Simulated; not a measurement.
**SiIrRu3: what a guessed cell relaxes into**

Aim: relax a trial structure of SiIrRu3 and see where it ends.

Method: DFT PBE, scalar-relativistic, plane waves, PAW.

1 further run of the same task is left out (it didn't finish).

### Step 1. The system as given

The structure is cubic, space group Pm-3m (No. 221). The conventional cell has a = 4.018 Å, b = 4.018 Å, c = 4.018 Å, α = 90.00°, β = 90.00°, γ = 90.00°. Si (site symmetry m-3m) is surrounded by 12 Ru at 2.84 Å. Around Ru (site symmetry 4/mmm) lie 2 Ir at 2.01 Å and 4 Si at 2.84 Å and 8 Ru at 2.84 Å. Ir (site symmetry m-3m) has 6 Ru at 2.01 Å as nearest neighbours.

Structure file:

```
Si Ru Ir
1.0
     4.01774    0.00000    0.00000
     0.00000    4.01774    0.00000
     0.00000    0.00000    4.01774
Si Ru Ir
1 3 1
Direct
  0.00000 0.00000 0.00000
  0.00000 0.50000 0.50000
  0.50000 0.00000 0.50000
  0.50000 0.50000 0.00000
  0.50000 0.50000 0.50000
```

A structure generator made this guess: species swapped into a database cell of Mn3ZnN (Pm-3m, No. 221), with Ru on the Mn sites, Si on the Zn sites and Ir on the N sites. The dimensions are guesses.

### Step 2. A first look at the guess

Input file input.yaml:

```yaml
crystal:
  lattice:
    - [4.01773566, 0.0, 0.0]
    - [0.0, 4.01773566, 0.0]
    - [0.0, 0.0, 4.01773566]
  atoms:
    - { symbol: Si, position: [0.0, 0.0, 0.0] }
    - { symbol: Ru, position: [0.0, 0.5, 0.5] }
    - { symbol: Ru, position: [0.5, 0.0, 0.5] }
    - { symbol: Ru, position: [0.5, 0.5, 0.0] }
    - { symbol: Ir, position: [0.5, 0.5, 0.5] }
basis:
  ecutwfc: 420
kpoints:
  mp_grid: { grid: [4, 4, 4] }
hamiltonian:
  xc: pbe
scf:
  occupations: { method: gaussian, width: 0.1 }
  lower_state_search: "off"
output:
  forces: true
  stress: true
  eigenvalues: true
```

Launch:

```console
$ dft run input.yaml --threads 1 --pin off --max-ram 2560MiB --backend cpu --events-out ev --progress --plain --runs-dir out
```

The program printed, shortened:

```text
Warning: RAYON_NUM_THREADS=1 ignored (pool sized by the plan → 1); use --threads N
[...]
Pseudopotentials: kind: paw
Pseudopotential: Si, paw, valence charge 4, recommended cutoff 420 eV (normal), Si.paw
Pseudopotential: Ru, paw, valence charge 16, recommended cutoff 420 eV (normal), Ru.paw
Pseudopotential: Ir, paw, valence charge 17, recommended cutoff 420 eV (normal), Ir.paw
Functional definition: PBE
[...]
Crystal: 5 atoms, lattice volume = 64.855 Å³
Basis set: ecut = 420 eV, 1309 PW (Γ), exchange–correlation on 54×54×54 points (8 copies of the dense FFT grid, shifted against one another)
Bands: 42, of which v1, the nominal top of the filled ones, is band 35 counted from 1 (34 counted from 0)
Symmetry: 48 space group operations
Space group: Pm-3m (ITA 221), of the structure as read, at distance tolerance 4.0e-5 Å
k-points: 10 of 64
[...]
SCF iter   1: F=—  HF=-30185.425134 eV  |F-HF|=—  |Δ(HF+E_count)|=         —  Δρ=3.69e-2  dr2=1.19e0  ethr=1.77e-3  ⟨swp⟩=5.9  Hψ=1571  notcnv=0
[...]
SCF iter   7: F=-30185.230864 eV  HF=-30185.230864 eV  |F-HF|=2.05e-8  |Δ(HF+E_count)|=   1.21e-8  Δρ=7.07e-6  dr2=3.76e-8  ethr=1.45e-10  ⟨swp⟩=8.0  Hψ=1796  notcnv=0
[...]
SCF converged after 7 iterations
Free energy (F): -30185.230864 eV
[...]
E sigma→0 (E₀):  -30185.222205 eV
Entropy (-TS):   -0.017318 eV (-3.464 meV/atom)
Fermi energy:    23.410218 eV
[...]
--- Forces (eV/Å), atoms counted from 1 ---
  atom   1  Si    -0.00000000     0.00000000    -0.00000000
  atom   2  Ru     0.00000000     0.00000000    -0.00000000
  atom   3  Ru    -0.00000000    -0.00000000    -0.00000000
  atom   4  Ru    -0.00000000     0.00000000     0.00000000
  atom   5  Ir     0.00000000     0.00000000    -0.00000000
[...]
--- Stress (GPa, compression-positive) ---
      172.927910       0.000000       0.000000
        0.000000     172.927910       0.000000
        0.000000       0.000000     172.927910
  P = ⅓ Tr σ = 172.9279 GPa (1729.279 kbar)
--- Band table (eV; the first three rows and the last of 10) ---
[...]
```

It took 1.3 s on 1 thread of Intel Xeon Platinum 8488C (Sapphire Rapids), shared host; peak memory 0.39 GiB.

Read-out: pressure 172.9 GPa, largest force 0.00 eV/Å, gap on this mesh none (metal). A guess like this is first relaxed loosely on the coarse mesh.

### Step 3. Rough relaxation on the coarse mesh

Changes to input.yaml since step 2:

```diff
@@ -24 +24,6 @@
   eigenvalues: true
+relax:
+  adjacent_minimum: "off"
+  f_tol: 0.04
+  max_steps: 70
+  cell: { stress_tol: 0.4 }
```

Launch:

```console
$ dft run input.yaml --threads 1 --pin off --max-ram 2560MiB --backend cpu --events-out ev --progress --plain --runs-dir out
```

The program printed:

```text
Warning: RAYON_NUM_THREADS=1 ignored (pool sized by the plan → 1); use --threads N
Engine: dft, x86_64-unknown-linux-gnu
[... 5 set-up lines as earlier in the session ...]
  parameter kappa = 0.804
  parameter beta = 0.06672455060314922
  exchange = pbe_x(kappa = kappa, mu = beta*pi^2/3)
  correlation = pbe_c(beta = beta)
Crystal: 5 atoms, lattice volume = 64.855 Å³
Basis set: ecut = 420 eV, 1309 PW (Γ), exchange–correlation on 54×54×54 points (8 copies of the dense FFT grid, shifted against one another)
Bands: 42, of which v1, the nominal top of the filled ones, is band 35 counted from 1 (34 counted from 0)
[... 2 set-up lines as earlier in the session ...]
k-points: 10 of 64
Non-local potential: Si, projectors of the file, l = 0: 2, l = 1: 2, l = 2: 2
Non-local potential: Ru, projectors of the file, l = 0: 3, l = 1: 2, l = 2: 2, l = 3: 1
Non-local potential: Ir, projectors of the file, l = 0: 3, l = 1: 2, l = 2: 2, l = 3: 1
PAW form: soft (Blöchl's): semilocal exchange-correlation on the pseudo side does not see the compensation charge
PAW one-centre angular grid: Si, 110 points (default); XC on 64 Gauss nodes
PAW one-centre angular grid: Ru, 590 points (default); XC on 64 Gauss nodes
PAW one-centre angular grid: Ir, 590 points (default); XC on 64 Gauss nodes
Initial density: superposition of atomic densities (neutral atoms: chi_scale 0, normalization atom), corrected by the library's trained network
Initial wavefunctions: pseudopotential atomic-orbital guess
Functional: x = pbe(κ = 0.804, μ = 0.2195149727645171), c = pbe(β = 0.06672455060314922)
SCF iter   1: F=—  HF=-30185.425134 eV  |F-HF|=—  |Δ(HF+E_count)|=         —  Δρ=3.69e-2  dr2=1.19e0  ethr=1.77e-3  ⟨swp⟩=5.9  Hψ=1571  notcnv=0
preconditioner: auto → Resta (q_TF=auto, 2.757 Å⁻¹)  ε∞=15.1  [insulator: Δε(μ)=0.127 eV  Ē_g=7.462 eV  σ=0.100 eV  W_gap=0.60  n_scr=26 (ndim 8)  ℏωp=28.0 eV  f_vac=0.000  D(μ)=5.16/eV (n_scr^D=56)  ε∞_Penn≈15.1]
SCF iter   2: F=—  HF=-30185.290563 eV  |F-HF|=—  |Δ(HF+E_count)|=   1.35e-1  Δρ=1.73e-2  dr2=2.59e-1  ethr=1.73e-3  ⟨swp⟩=1.8  Hψ=538  notcnv=0  defer=6
preconditioner: auto → Kerker (q_TF=auto, 2.757 Å⁻¹)  [metal: Δε(μ)=0.105 eV  Ē_g=7.454 eV  σ=0.100 eV  W_gap=0.44  n_scr=26 (ndim 8)  ℏωp=28.0 eV  f_vac=0.000  D(μ)=4.11/eV (n_scr^D=32)]
SCF iter   3: F=—  HF=-30185.231841 eV  |F-HF|=—  |Δ(HF+E_count)|=   5.87e-2  Δρ=3.24e-3  dr2=6.37e-3  ethr=3.75e-4  ⟨swp⟩=2.0  Hψ=630  notcnv=0  defer=8
SCF iter   4: F=—  HF=-30185.230788 eV  |F-HF|=—  |Δ(HF+E_count)|=   1.05e-3  Δρ=6.05e-4  dr2=1.40e-4  ethr=9.23e-6  ⟨swp⟩=1.9  Hψ=565  notcnv=0  defer=9
SCF iter   5: F=—  HF=-30185.230777 eV  |F-HF|=—  |Δ(HF+E_count)|=   1.14e-5  Δρ=1.58e-4  dr2=1.29e-5  ethr=2.03e-7  ⟨swp⟩=2.1  Hψ=612  notcnv=0  defer=9
SCF iter   6: F=—  HF=-30185.230864 eV  |F-HF|=—  |Δ(HF+E_count)|=   8.73e-5  Δρ=3.69e-5  dr2=8.71e-7  ethr=1.86e-8  ⟨swp⟩=2.0  Hψ=508  notcnv=0  defer=9
SCF iter   7: F=-30185.230864 eV  HF=-30185.230864 eV  |F-HF|=2.05e-8  |Δ(HF+E_count)|=   1.21e-8  Δρ=7.07e-6  dr2=3.76e-8  ethr=1.45e-10  ⟨swp⟩=8.0  Hψ=1796  notcnv=0
SCF 1 converged in 7 iterations: F = -30185.230864 eV  dr2 = 3.76e-8
relax step   1: F+E_penalty+E_count = -30185.23086394 eV  Δ(F+E_penalty+E_count) = +0.000e0 eV  max|allowed force component| = 6.598e-29 eV/Å  Δτ_max = 0.0000 Å  P = +172.928 GPa  Ω = 64.855 Å³  (7 SCF iters, dr2 threshold 1.00e-7 eV, accepted)
Crystal: 5 atoms, lattice volume = 74.810 Å³
Basis set: ecut = 420 eV, 1419 PW (Γ), exchange–correlation on 54×54×54 points (8 copies of the dense FFT grid, shifted against one another)
Initial density: handed on by an earlier stage of this run
Initial wavefunctions: those handed on with the density
iter 1 solved again at ethr=3.29e-4 eV; its pass at ethr=3.10e-3 eV (dr2=2.27e-1 eV) is discarded
SCF iter   1: F=—  HF=-30192.954341 eV  |F-HF|=—  |Δ(HF+E_count)|=         —  Δρ=1.53e-2  dr2=2.27e-1  ethr=3.29e-4  ⟨swp⟩=1.0  Hψ=2144  notcnv=0
preconditioner: auto → Kerker (q_TF=auto, 2.692 Å⁻¹)  [metal: Δε(μ)=0.006 eV  Ē_g=6.340 eV  σ=0.100 eV  W_gap=0.04  n_scr=26 (ndim 8)  ℏωp=26.1 eV  f_vac=0.000  D(μ)=5.05/eV (n_scr^D=56)]
SCF iter   2: F=—  HF=-30192.932633 eV  |F-HF|=—  |Δ(HF+E_count)|=   2.17e-2  Δρ=7.22e-3  dr2=5.97e-2  ethr=3.28e-4  ⟨swp⟩=1.0  Hψ=420  notcnv=0
SCF iter   3: F=—  HF=-30192.923576 eV  |F-HF|=—  |Δ(HF+E_count)|=   9.06e-3  Δρ=1.32e-3  dr2=1.57e-3  ethr=8.65e-5  ⟨swp⟩=2.1  Hψ=512  notcnv=0
SCF iter   4: F=—  HF=-30192.923302 eV  |F-HF|=—  |Δ(HF+E_count)|=   2.74e-4  Δρ=2.71e-4  dr2=3.65e-5  ethr=2.28e-6  ⟨swp⟩=2.7  Hψ=695  notcnv=0
SCF iter   5: F=—  HF=-30192.923811 eV  |F-HF|=—  |Δ(HF+E_count)|=   5.09e-4  Δρ=7.45e-5  dr2=4.47e-6  ethr=5.28e-8  ⟨swp⟩=2.3  Hψ=732  notcnv=0
SCF iter   6: F=-30192.923811 eV  HF=-30192.923811 eV  |F-HF|=4.16e-8  |Δ(HF+E_count)|=   3.30e-7  Δρ=1.85e-5  dr2=2.74e-7  ethr=7.25e-10  ⟨swp⟩=4.2  Hψ=1761  notcnv=0
SCF 2 converged in 6 iterations: F = -30192.923811 eV  dr2 = 2.74e-7
relax step   2: F+E_penalty+E_count = -30192.92381052 eV  Δ(F+E_penalty+E_count) = -7.693e0 eV  max|allowed force component| = 1.501e-29 eV/Å  Δτ_max = 0.0000 Å  P = +84.200 GPa  Ω = 74.810 Å³  energy of the carried Pulay correction = -7.938e-3 eV  (6 SCF iters, dr2 threshold 5.00e-7 eV, accepted)
Crystal: 5 atoms, lattice volume = 85.735 Å³
Basis set: ecut = 420 eV, 1743 PW (Γ), exchange–correlation on 54×54×54 points (8 copies of the dense FFT grid, shifted against one another)
iter 1 solved again at ethr=3.56e-4 eV; its pass at ethr=3.10e-3 eV (dr2=2.46e-1 eV) is discarded
SCF iter   1: F=—  HF=-30196.724844 eV  |F-HF|=—  |Δ(HF+E_count)|=         —  Δρ=1.45e-2  dr2=2.44e-1  ethr=3.56e-4  ⟨swp⟩=1.2  Hψ=1802  notcnv=0
preconditioner: auto → Kerker (q_TF=auto, 2.631 Å⁻¹)  [metal: Δε(μ)=0.048 eV  Ē_g=5.403 eV  σ=0.100 eV  W_gap=0.25  n_scr=26 (ndim 8)  ℏωp=24.4 eV  f_vac=0.000  D(μ)=4.34/eV (n_scr^D=32)]
SCF iter   2: F=—  HF=-30196.703175 eV  |F-HF|=—  |Δ(HF+E_count)|=   2.17e-2  Δρ=6.71e-3  dr2=6.00e-2  ethr=3.54e-4  ⟨swp⟩=1.0  Hψ=420  notcnv=0
SCF iter   3: F=—  HF=-30196.696068 eV  |F-HF|=—  |Δ(HF+E_count)|=   7.11e-3  Δρ=1.34e-3  dr2=1.34e-3  ethr=8.69e-5  ⟨swp⟩=1.6  Hψ=452  notcnv=0
SCF iter   4: F=—  HF=-30196.695996 eV  |F-HF|=—  |Δ(HF+E_count)|=   7.22e-5  Δρ=2.23e-4  dr2=3.40e-5  ethr=1.94e-6  ⟨swp⟩=2.1  Hψ=766  notcnv=0
SCF iter   5: F=—  HF=-30196.696831 eV  |F-HF|=—  |Δ(HF+E_count)|=   8.35e-4  Δρ=6.77e-5  dr2=5.11e-6  ethr=4.93e-8  ⟨swp⟩=2.0  Hψ=588  notcnv=0
SCF iter   6: F=-30196.696831 eV  HF=-30196.696831 eV  |F-HF|=1.71e-9  |Δ(HF+E_count)|=   3.45e-7  Δρ=1.72e-5  dr2=2.87e-7  ethr=7.25e-10  ⟨swp⟩=3.4  Hψ=1601  notcnv=0
SCF 3 converged in 6 iterations: F = -30196.696831 eV  dr2 = 2.87e-7
relax step   3: F+E_penalty+E_count = -30196.69683083 eV  Δ(F+E_penalty+E_count) = -3.773e0 eV  max|allowed force component| = 1.270e-29 eV/Å  Δτ_max = 0.0000 Å  P = +31.943 GPa  Ω = 85.735 Å³  energy of the carried Pulay correction = -1.545e-2 eV  (6 SCF iters, dr2 threshold 5.00e-7 eV, accepted)
[... 11 lines left out ...]
relax step   4: F+E_penalty+E_count = -30197.76838209 eV  Δ(F+E_penalty+E_count) = -1.072e0 eV  max|allowed force component| = 7.179e-30 eV/Å  Δτ_max = 0.0000 Å  P = -0.774 GPa  Ω = 97.995 Å³  energy of the carried Pulay correction = -2.271e-2 eV  (6 SCF iters, dr2 threshold 5.00e-7 eV, accepted)
[... 12 lines left out ...]
relax step   5: F+E_penalty+E_count = -30197.76951574 eV  Δ(F+E_penalty+E_count) = -1.134e-3 eV  max|allowed force component| = 1.231e-29 eV/Å  Δτ_max = 0.0000 Å  P = +0.076 GPa  Ω = 97.581 Å³  energy of the carried Pulay correction = -2.248e-2 eV  (6 SCF iters, dr2 threshold 5.00e-7 eV, accepted)
[... 13 lines left out ...]
relax step   6: F+E_penalty+E_count = -30198.02725593 eV  Δ(F+E_penalty+E_count) = -2.577e-1 eV  max|allowed force component| = 1.693e-29 eV/Å  Δτ_max = 0.0000 Å  P = +4.816 GPa  Ω = 97.581 Å³  stress off target by 4.82e0 GPa  SCF on the basis re-selected at this cell (its energy is not comparable with the rows above)  (7 SCF iters)
[... 12 lines left out ...]
relax step   7: F+E_penalty+E_count = -30198.07011474 eV  Δ(F+E_penalty+E_count) = -4.286e-2 eV  max|allowed force component| = 1.688e-29 eV/Å  Δτ_max = 0.0000 Å  P = +1.184 GPa  Ω = 99.947 Å³  energy of the carried Pulay correction = -8.810e-4 eV  (6 SCF iters, dr2 threshold 5.00e-7 eV, accepted)
[... 12 lines left out ...]
relax step   8: F+E_penalty+E_count = -30198.07284398 eV  Δ(F+E_penalty+E_count) = -2.729e-3 eV  max|allowed force component| = 1.838e-29 eV/Å  Δτ_max = 0.0000 Å  P = +0.036 GPa  Ω = 100.763 Å³  energy of the carried Pulay correction = -1.238e-3 eV  (6 SCF iters, dr2 threshold 5.00e-7 eV, accepted)
iter 1 solved again at ethr=2.19e-7 eV; its pass at ethr=3.10e-3 eV (dr2=1.51e-4 eV) is discarded
SCF iter   1: F=—  HF=-30198.073602 eV  |F-HF|=—  |Δ(HF+E_count)|=         —  Δρ=1.29e-4  dr2=1.10e-6  ethr=2.19e-7  ⟨swp⟩=3.0  Hψ=2576  notcnv=0
preconditioner: auto → Kerker (q_TF=auto, 2.561 Å⁻¹)  [metal: Δε(μ)=0.103 eV  Ē_g=4.467 eV  σ=0.100 eV  W_gap=0.48  n_scr=26 (ndim 8)  ℏωp=22.5 eV  f_vac=0.000  D(μ)=5.21/eV (n_scr^D=56)]
SCF iter   2: F=—  HF=-30198.073781 eV  |F-HF|=—  |Δ(HF+E_count)|=   1.79e-4  Δρ=6.53e-5  dr2=2.62e-7  ethr=1.59e-9  ⟨swp⟩=2.1  Hψ=688  notcnv=0
iter 3 did not close the SCF: its close was put off for the readings that it lacked (scf_convergence_deferred on its scf_iter line)
SCF iter   3: F=-30198.073798 eV  HF=-30198.073798 eV  |F-HF|=1.10e-7  |Δ(HF+E_count)|=   1.65e-5  Δρ=5.83e-6  dr2=3.17e-9  ethr=3.79e-10  ⟨swp⟩=3.0  Hψ=772  notcnv=0
iter 4 did not close the SCF: its close was put off for the readings that it lacked (scf_convergence_deferred on its scf_iter line)
SCF iter   4: F=-30198.073798 eV  HF=-30198.073798 eV  |F-HF|=9.46e-11  |Δ(HF+E_count)|=   1.11e-7  Δρ=4.31e-7  dr2=8.25e-11  ethr=4.60e-12  ⟨swp⟩=2.1  Hψ=724  notcnv=0
iter 5 did not close the SCF: its close was put off for the readings that it lacked (scf_convergence_deferred on its scf_iter line)
SCF iter   5: F=-30198.073798 eV  HF=-30198.073798 eV  |F-HF|=7.28e-12  |Δ(HF+E_count)|=  1.02e-10  Δρ=7.33e-8  dr2=7.85e-12  ethr=1.00e-12  ⟨swp⟩=1.0  Hψ=420  notcnv=0
iter 6 did not close the SCF: its close was put off for the readings that it lacked (scf_convergence_deferred on its scf_iter line)
SCF iter   6: F=-30198.073798 eV  HF=-30198.073798 eV  |F-HF|=3.64e-12  |Δ(HF+E_count)|=  3.64e-12  Δρ=1.89e-8  dr2=5.25e-13  ethr=1.00e-12  ⟨swp⟩=1.0  Hψ=420  notcnv=0
SCF iter   7: F=-30198.073798 eV  HF=-30198.073798 eV  |F-HF|=0.00e0  |Δ(HF+E_count)|=  3.64e-12  Δρ=5.76e-9  dr2=3.38e-14  ethr=1.00e-12  ⟨swp⟩=1.0  Hψ=880  notcnv=0
SCF 9 converged in 7 iterations: F = -30198.073798 eV  dr2 = 3.38e-14
relax step   9: F+E_penalty+E_count = -30198.07379763 eV  Δ(F+E_penalty+E_count) = -9.536e-4 eV  max|allowed force component| = 1.572e-29 eV/Å  Δτ_max = 0.0000 Å  P = +0.009 GPa  Ω = 100.763 Å³  stress off target by 8.84e-3 GPa  SCF on the basis re-selected at this cell (its energy is not comparable with the rows above)  (7 SCF iters)
basis re-selected at this cell: Δ(F+E_penalty+E_count) = -9.536e-4 eV, ΔP = -0.028 GPa vs the last step (what re-selecting the basis moved, of the pressure what is left beyond the Pulay correction that the steps carried, after the strain that the cell walked since its last selection, with what the two solves' SCF thresholds leave and, on support functions, any second-order correction that the steps lacked; it is no measure of the basis error at this ecutwfc). This SCF's stress stands 8.84e-3 GPa from its target on what of the cell is left free (relax.cell.stress_tol is 4.00e-1 GPa) and its largest allowed force component is 1.57e-29 eV/Å (relax.f_tol is 4.00e-2 eV/Å): within both
SCF converged after 7 iterations
Free energy (F): -30198.073798 eV
Harris-Foulkes:  -30198.073798 eV  (|F-HF|=0.00e0)
Internal energy: -30198.047761 eV  (E = F + TS)
E sigma→0 (E₀):  -30198.060779 eV
Entropy (-TS):   -0.026037 eV (-5.207 meV/atom)
Fermi energy:    13.363816 eV
--- Per-component energies (eV) ---
  E_band       = -885.076617
  E_kinetic    = 2198.814117
  E_local      = -9089.466880  (includes V_loc(G=0)·N_el)
  E_nonlocal   = 1141.484582
  E_hartree    = 3410.705230
  E_xc         = -884.720311
  E_vxc        = -1050.639010  (∫ρ·V_xc dr)
  E_paw        = -20122.984798  (= ΣΔE_a)
  E_vpaw       = -906.679379  (= ΣTr[D̂ρ^β])
  E_aug_tail   = -0.000490  (compensation charges beyond the density's cutoff)
  E_ewald      = -6851.879210
  E_smearing   = -0.026037  (= −TS)
  E_closure    = -0.000000  (closes the sum)
  Σ components = -30198.073798   (vs F -30198.073798, Δ=0.00e0)
--- Forces (eV/Å), atoms counted from 1 ---
  atom   1  Si     0.00000000    -0.00000000     0.00000000
  atom   2  Ru    -0.00000000    -0.00000000    -0.00000000
  atom   3  Ru     0.00000000     0.00000000    -0.00000000
  atom   4  Ru     0.00000000    -0.00000000     0.00000000
  atom   5  Ir     0.00000000     0.00000000     0.00000000
  max |Σ_I F_I| component: 4.76e-29 eV/Å
--- Stress (GPa, compression-positive) ---
        0.008835      -0.000000      -0.000000
       -0.000000       0.008835       0.000000
       -0.000000       0.000000       0.008835
  P = ⅓ Tr σ = 0.0088 GPa (0.088 kbar)
--- Band table (eV; the first three rows and the last of 10) ---
  k-point 0: bands = ["-80.2615", "-59.0689", "-59.0599", "-59.0599", "-37.3084", "-37.3084", "-37.3084", "-29.5083", "-29.5083", "-29.5083", "-28.8361", "-28.8361", "-28.8361", "-28.8287", "-28.8287", "-28.8287", "4.9894", "6.3985", "6.3985", "6.9770", "6.9934", "6.9934", "6.9934", "10.9963", "10.9963", "12.5006", "12.5006", "12.5006", "12.7216", "12.7216", "12.7216", "13.2246", "13.2246", "13.2246", "13.2761", "13.7251", "14.6980", "14.6980", "14.6980", "15.4333", "15.4333", "17.9125"]
  k-point 1: bands = ["-80.2615", "-59.0683", "-59.0622", "-59.0599", "-37.3080", "-37.3080", "-37.2644", "-29.5894", "-29.5081", "-29.5081", "-28.8368", "-28.8359", "-28.8359", "-28.8305", "-28.8305", "-28.8290", "5.3897", "6.4109", "6.6405", "7.0233", "7.3250", "7.3250", "7.5911", "10.3414", "11.3207", "11.6808", "11.6808", "11.9421", "12.3561", "12.3561", "12.4034", "13.2251", "13.4283", "14.0233", "14.1951", "14.1951", "14.3325", "14.3325", "14.6962", "14.7021", "15.3827", "17.0708"]
  k-point 2: bands = ["-80.2614", "-59.0663", "-59.0659", "-59.0599", "-37.3077", "-37.3077", "-37.2196", "-29.6712", "-29.5080", "-29.5080", "-28.8374", "-28.8357", "-28.8357", "-28.8324", "-28.8324", "-28.8293", "6.1782", "6.1862", "6.4232", "7.0539", "7.7572", "7.7572", "9.0389", "10.3178", "11.1154", "11.1154", "11.1603", "11.8252", "11.8252", "11.8411", "12.3070", "12.7469", "12.9174", "13.2256", "13.7556", "14.0910", "14.0910", "14.7062", "15.3387", "15.4499", "15.4499", "16.9805"]
  k-point 9: bands = ["-80.2611", "-59.0662", "-59.0662", "-59.0662", "-37.2181", "-37.2181", "-37.2181", "-29.7260", "-29.6434", "-29.6434", "-28.8732", "-28.8732", "-28.8732", "-28.7988", "-28.7988", "-28.7988", "6.5388", "8.8934", "8.8934", "8.8934", "9.5715", "9.5715", "9.5715", "9.6655", "9.6655", "10.5147", "11.4467", "11.4467", "11.4467", "11.5592", "11.5592", "11.5592", "12.5338", "12.5338", "12.5338", "12.8885", "12.9691", "12.9691", "13.3786", "13.3786", "13.3786", "15.8654"]
--- Relaxed structure (7 steps of the walk, 7 accepted, 2 SCFs on fresh bases) ---
  F+E_penalty+E_count = -30198.07379763 eV   max|allowed force component| = 1.572e-29 eV/Å   (the final SCF, on the basis selected at the relaxed cell)
  cell:  # Å, volume = 100.7633 Å³
    - [4.6533681844155055, -4.995380793254391e-34, -3.9802552184002877e-33]
    - [-4.995380793254391e-34, 4.6533681844155055, 2.5679065925163143e-34]
    - [-8.987673073807101e-34, 2.5679065925163143e-34, 4.6533681844155055]
  atoms:
    - { symbol: Si, position: [-3.707527242671266e-36, 1.5073532476680758e-36, -2.122153640638847e-37] }
    - { symbol: Ru, position: [4.094508200787207e-36, 0.5, 0.5] }
    - { symbol: Ru, position: [0.5, -1.8943342056790876e-36, 0.5] }
    - { symbol: Ru, position: [0.5, 0.5, -1.4979908051596732e-37] }
    - { symbol: Ir, position: [0.5, 0.5, 0.5] }
```

Wall time 16 s (1 thread of Intel Xeon Platinum 8488C (Sapphire Rapids), shared host); peak memory 0.45 GiB.

Relaxation path:

| step | E - E(step 1) (eV/cell) | largest force component (eV/Å) | pressure (GPa) | volume (Å³) |
| --- | --- | --- | --- | --- |
| 1 | 0.0000 | 0.0000 | 172.93 | 64.86 |
| 2 | -7.6929 | 0.0000 | 84.20 | 74.81 |
| 3 | -11.4660 | 0.0000 | 31.94 | 85.73 |
| 4 | -12.5375 | 0.0000 | -0.77 | 97.99 |
| 5 | -12.5387 | 0.0000 | 0.08 | 97.58 |
| 6 | -12.7964 | 0.0000 | 4.82 | 97.58 |
| 7 | -12.8393 | 0.0000 | 1.18 | 99.95 |
| 8 | -12.8420 | 0.0000 | 0.04 | 100.76 |
| 9 | -12.8429 | 0.0000 | 0.01 | 100.76 |

Step 1 is the start. Steps 6, 9 each repeat the geometry before them on a plane-wave basis chosen anew, so the energy can jump there without any move.

|  | before | after | change |
| --- | --- | --- | --- |
| a (Å) | 4.018 | 4.653 | +15.8 % |
| b (Å) | 4.018 | 4.653 | +15.8 % |
| c (Å) | 4.018 | 4.653 | +15.8 % |
| volume (Å³/atom) | 12.97 | 20.15 | +55.4 % |
| shortest distance (Å) | 2.009 | 2.327 | +15.8 % |
| space group (0.01 Å) | Pm-3m | Pm-3m | same |

Forces and stress were held to the start's 48 operations: a distortion of lower symmetry was not tested.

[end of part 1 of 2]
